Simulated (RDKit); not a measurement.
# CH4F2OSi (SMILES O[SiH2]C(F)F): levels of theory compared

Wanted: a comparison of 3 runs (MMFF94, UFF, extended Hückel) of CH4F2OSi. 

The calculation is run with RDKit 2026.09.1.

**1. The system as given**

The species is CH4F2OSi (9 atoms), meant as a singlet with charge 0. As SMILES, `O[SiH2]C(F)F`. The coordinates come from a GFN2-xTB relaxation. This is one conformer, not always the lowest.

Bond lengths: O1–Si2 1.616 Å, Si2–C3 1.943 Å, C3–F4 1.371 Å, C3–F5 1.361 Å, O1–H6 0.956 Å, Si2–H7 1.452 Å, Si2–H8 1.458 Å, C3–H9 1.100 Å. Some angles: O1–Si2–C3 107.8°, Si2–C3–F4 109.5°, Si2–C3–F5 112.3°, F4–C3–F5 105.8°, O1–Si2–H7 104.0°, O1–Si2–H8 113.2°, C3–Si2–H7 108.5°, C3–Si2–H8 105.9°, Si2–O1–H6 123.9°, Si2–C3–H9 115.8°.

**2. The energy at MMFF94 (run 1)**

mol.sdf

```

     RDKit          3D

  9  8  0  0  0  0  0  0  0  0999 V2000
   -1.7352    0.2595    0.6044 O   0  0  0  0  0  0  0  0  0  0  0  0
   -0.6271   -0.6203   -0.1760 Si  0  0  0  0  0  4  0  0  0  0  0  0
    1.0070    0.4271   -0.2648 C   0  0  0  0  0  0  0  0  0  0  0  0
    1.3890    0.7863    1.0022 F   0  0  0  0  0  0  0  0  0  0  0  0
    2.0479   -0.2836   -0.7788 F   0  0  0  0  0  0  0  0  0  0  0  0
   -1.5869    0.6727    1.4531 H   0  0  0  0  0  0  0  0  0  0  0  0
   -1.1639   -0.7505   -1.5184 H   0  0  0  0  0  0  0  0  0  0  0  0
   -0.2762   -1.8516    0.5212 H   0  0  0  0  0  0  0  0  0  0  0  0
    0.9454    1.3604   -0.8430 H   0  0  0  0  0  0  0  0  0  0  0  0
  2  1  1  0
  3  2  1  0
  4  3  1  0
  5  3  1  0
  6  1  1  0
  7  2  1  0
  8  2  1  0
  9  3  1  0
M  END
$$$$
```

run.py

```python
import json
import numpy as np
from rdkit import Chem
from rdkit.Chem import AllChem

molecule = Chem.MolFromMolFile("mol.sdf", removeHs=False)
symbols = [a.GetSymbol() for a in molecule.GetAtoms()]
start = molecule.GetConformer().GetPositions().copy()

props = AllChem.MMFFGetMoleculeProperties(molecule, mmffVariant="MMFF94")
ff = AllChem.MMFFGetMoleculeForceField(molecule, props)
e = ff.CalcEnergy()
g = np.array(ff.CalcGrad()).reshape(-1, 3)
print(f"MMFF94 energy {e:.5f} kcal/mol, gradient norm {np.linalg.norm(g):.4f} kcal/mol/angstrom")
print("atom  type  charge   gradient")
for i, a in enumerate(symbols):
    print(f"{a:<2}{i + 1:<3} {props.GetMMFFAtomType(i):4d} {props.GetMMFFPartialCharge(i):8.4f}  " + " ".join(f"{c:9.4f}" for c in g[i]))
names = ["Bond", "Angle", "StretchBend", "Oop", "Torsion", "VdW", "Ele"]
terms = []
for name in names:
    for other in names:
        getattr(props, f"SetMMFF{other}Term")(other == name)
    terms.append(AllChem.MMFFGetMoleculeForceField(molecule, props).CalcEnergy())
    print(f"{name:<12} {terms[-1]:11.5f} kcal/mol")
json.dump(dict(symbols=symbols, start=start.tolist(), energy=e, gradient=g.tolist(), charges_other=[props.GetMMFFPartialCharge(i) for i in range(len(symbols))], atom_types=[str(props.GetMMFFAtomType(i)) for i in range(len(symbols))], energy_term_names=names, energy_terms=terms), open("results.json", "w"))
```

Launch:

```console
$ python run.py
```

Output:

```text
MMFF94 energy 39.65444 kcal/mol, gradient norm 83.1401 kcal/mol/angstrom
atom  type  charge   gradient
O 1      6  -0.6974    44.0907   -5.9326   -2.7346
Si2     19   0.7779   -56.5055  -23.6972    8.9581
C 3      1   0.5995    -3.1637   -5.5180    1.6025
F 4     11  -0.3400     5.4982    5.2208    1.2002
F 5     11  -0.3400     4.9383    8.7625   -0.0458
H 6     21   0.4000   -11.2330   -3.1389  -16.0161
H 7      5  -0.2000     1.4273    7.9401   11.9408
H 8      5  -0.2000     5.0657   10.2360   -4.6826
H 9      5   0.0000     9.8820    6.1272   -0.2226
Bond             3.37721 kcal/mol
Angle            2.63472 kcal/mol
StretchBend     -0.02878 kcal/mol
Oop              0.00000 kcal/mol
Torsion          0.07130 kcal/mol
VdW             -0.34790 kcal/mol
Ele             33.94788 kcal/mol
```

Wall time 0.18 s (1 thread of AMD EPYC 9R45 (Zen 5), shared host).

**3. The energy at UFF (run 2)**

mol.xyz

```xyz
9

O     -1.735160     0.259480     0.604430
Si    -0.627090    -0.620320    -0.176000
C      1.006960     0.427060    -0.264840
F      1.388970     0.786330     1.002250
F      2.047900    -0.283560    -0.778780
H     -1.586940     0.672660     1.453130
H     -1.163920    -0.750480    -1.518390
H     -0.276170    -1.851610     0.521190
H      0.945450     1.360440    -0.843010
```

job.py

```python
# UFF energy with RDKit
import json
import numpy as np
from rdkit import Chem
from rdkit.Chem import AllChem
from rdkit.Chem import rdDetermineBonds

molecule = Chem.MolFromXYZFile("mol.xyz")
rdDetermineBonds.DetermineBonds(molecule, charge=0)
print("perceived SMILES:", Chem.MolToSmiles(Chem.RemoveHs(molecule)))
symbols = [a.GetSymbol() for a in molecule.GetAtoms()]
start = molecule.GetConformer().GetPositions().copy()

ff = AllChem.UFFGetMoleculeForceField(molecule)
e = ff.CalcEnergy()
g = np.array(ff.CalcGrad()).reshape(-1, 3)
print(f"UFF energy {e:.5f} kcal/mol, gradient norm {np.linalg.norm(g):.4f} kcal/mol/angstrom")
json.dump(dict(symbols=symbols, start=start.tolist(), energy=e, gradient=g.tolist()), open("results.json", "w"))
```

Launch:

```console
$ python job.py
```

Output:

```text
perceived SMILES: O[SiH2]C(F)F
UFF energy 14.62290 kcal/mol, gradient norm 158.1739 kcal/mol/angstrom
```

It took 0.16 s on 1 thread of AMD EPYC 9R45 (Zen 5), shared host.

**4. The charge distribution at extended Hückel (run 3)**

mol.xyz is that of step 3.

run.py

```python
import json
import numpy as np
from rdkit import Chem
from rdkit.Chem import AllChem
from rdkit.Chem import rdDetermineBonds
from rdkit.Chem import rdEHTTools

m = Chem.MolFromXYZFile("mol.xyz")
symbols = [a.GetSymbol() for a in m.GetAtoms()]
start = m.GetConformer().GetPositions().copy()

ok, res = rdEHTTools.RunMol(m, keepOverlapAndHamiltonianMatrices=True)
if not ok:
    raise RuntimeError("the extended Hueckel run failed")
eps = np.array(res.GetOrbitalEnergies())
nel = res.numElectrons
homo = (nel + 1) // 2 - 1
print(f"{res.numOrbitals} orbitals, {nel} valence electrons, sum of one-electron energies {res.totalEnergy:.4f} eV")
for i in range(max(0, homo - 8), min(len(eps), homo + 6)):
    print(f"{i + 1:4d} {eps[i]:10.4f} eV", "(HOMO)" if i == homo else "(LUMO)" if i == homo + 1 else "")
q = np.array(res.GetAtomicCharges())
print("Mulliken charges:", " ".join(f"{a}{i + 1}={c:+.3f}" for i, (a, c) in enumerate(zip(symbols, q))))
op = res.GetReducedOverlapPopulationMatrix()
pairs = [(k, i, op[i * (i + 1) // 2 + k]) for i in range(len(symbols)) for k in range(i) if abs(op[i * (i + 1) // 2 + k]) > 0.1]
print("reduced overlap populations above 0.1")
for k, i, p in pairs:
    print(f"  {symbols[k]}{k + 1}-{symbols[i]}{i + 1} {p:7.3f}")
json.dump(dict(symbols=symbols, start=start.tolist(), energy=res.totalEnergy * 23.060548, homo=eps[homo], lumo=eps[homo + 1] if homo + 1 < len(eps) else None, orbital_energies=eps.round(4).tolist(), charges_mulliken=q.tolist(), bond_orders=[[k + 1, i + 1, round(p, 4)] for k, i, p in pairs], nel=nel), open("results.json", "w"))
```

Launch:

```console
$ python run.py
```

Output:

```text
!!! Warning !!! Distance between atoms 6 and 1 (0.955499 A) is suspicious.
24 orbitals, 32 valence electrons, sum of one-electron energies -678.8392 eV
   8   -18.2541 eV
   9   -18.0302 eV
  10   -17.7046 eV
  11   -16.6726 eV
  12   -16.2863 eV
  13   -15.2640 eV
  14   -14.9809 eV
  15   -14.4701 eV
  16   -12.7625 eV (HOMO)
  17     1.3574 eV (LUMO)
  18     3.5617 eV
  19     5.6357 eV
  20     8.0321 eV
  21     9.9891 eV
Mulliken charges: O1=-1.011 Si2=+1.350 C3=+0.891 F4=-0.605 F5=-0.598 H6=+0.420 H7=-0.228 H8=-0.213 H9=-0.005
reduced overlap populations above 0.1
  O1-Si2   0.494
  Si2-C3   0.681
  C3-F4   0.458
  C3-F5   0.470
  O1-H6   0.619
  Si2-H7   0.749
  Si2-H8   0.746
  C3-H9   0.797
```

It took 0.16 s on 1 thread of AMD EPYC 9R45 (Zen 5), shared host.

Atomic charges (e):

```csv
atom,Mulliken
O1,-1.011
Si2,+1.350
C3,+0.891
F4,-0.605
F5,-0.598
H6,+0.420
H7,-0.228
H8,-0.213
H9,-0.005
```

**5. The series**

```csv
run,level,task,energy (Eh),largest force (eV/Å),wall time
1,MMFF94,energy,0.063193,2.685,0.18 s
2,UFF,energy,0.023303,4.643,0.16 s
3,extended Hückel,properties,-24.946878,–,0.16 s
```

**6. What came out**

| quantity | value |
| --- | --- |
| run 3: sum of orbital energies | -24.94688 Eh |
| run 3: HOMO energy | -12.76 eV |
| run 3: LUMO energy | 1.36 eV |
| run 3: HOMO–LUMO gap | 14.12 eV |

What this shows: Force-field and semi-empirical energies have zeros of their own, so their totals don't compare. All runs together took 0.5 s, the longest 0.18 s.
